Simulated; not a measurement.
# Ga3Ni2: the cost of one run

Method: DFT PBE, scalar-relativistic, plane waves, PAW.

3 further runs of the same task are left out: 2 that didn't finish, 1 set aside as unsound or not needed.

## Step 1: The starting structure

The structure is trigonal, space group P-3m1 (No. 164). Conventional cell: a = 4.050 Å, b = 4.050 Å, c = 4.890 Å, α = 90.00°, β = 90.00°, γ = 120.00°. Ga (site symmetry -3m) has 6 Ni at 2.43 Å as nearest neighbours. Around Ga (site symmetry 3m) lie 5 Ni at 2.38 to 2.61 Å and 3 Ga at 2.64 Å. Around Ni (site symmetry 3m) lie 8 Ga at 2.38 to 2.61 Å and 3 Ni at 2.70 Å.

Coordinates:

```
CELL_PARAMETERS angstrom
4.05000 0.00000 0.00000
-2.02500 3.50740 0.00000
0.00000 0.00000 4.89000
ATOMIC_POSITIONS crystal
Ga 0.00000 0.00000 0.00000
Ga 0.33333 0.66667 0.62500
Ga 0.66667 0.33333 0.37500
Ni 0.33333 0.66667 0.13800
Ni 0.66667 0.33333 0.86200
```

Source of the structure: the Crystallography Open Database.

(A quick probe on a coarse mesh, which set the mesh and smearing, is not shown.)

## Step 3: A loose first relaxation

File input.yaml:

```yaml
crystal:
  lattice:
    - [4.05, 0.0, 0.0]
    - [-2.025, 3.5074028853, 0.0]
    - [0.0, 0.0, 4.89]
  atoms:
    - { symbol: Ga, position: [0.0, 0.0, 0.0] }
    - { symbol: Ga, position: [0.3333333333, 0.6666666667, 0.625] }
    - { symbol: Ga, position: [0.6666666667, 0.3333333333, 0.375] }
    - { symbol: Ni, position: [0.3333333333, 0.6666666667, 0.138] }
    - { symbol: Ni, position: [0.6666666667, 0.3333333333, 0.862] }
basis:
  ecutwfc: 420
kpoints:
  mp_grid: { grid: [6, 6, 4] }
hamiltonian:
  xc: pbe
scf:
  occupations: { method: gaussian, width: 0.1 }
output:
  forces: true
  stress: true
  eigenvalues: true
relax:
  adjacent_minimum: "off"
  f_tol: 0.05
  max_steps: 70
  cell: { stress_tol: 0.5 }
```

Launch:

```console
> dft run input.yaml --threads 2 --pin off --max-ram 5120MiB --backend cpu --events-out ev --progress --plain --runs-dir out
```

**Question.** How long does this run take on 2 threads of Arm Neoverse V2, shared host, and how much memory does it need?

About 9.9 s, with a peak of 0.4 GiB.
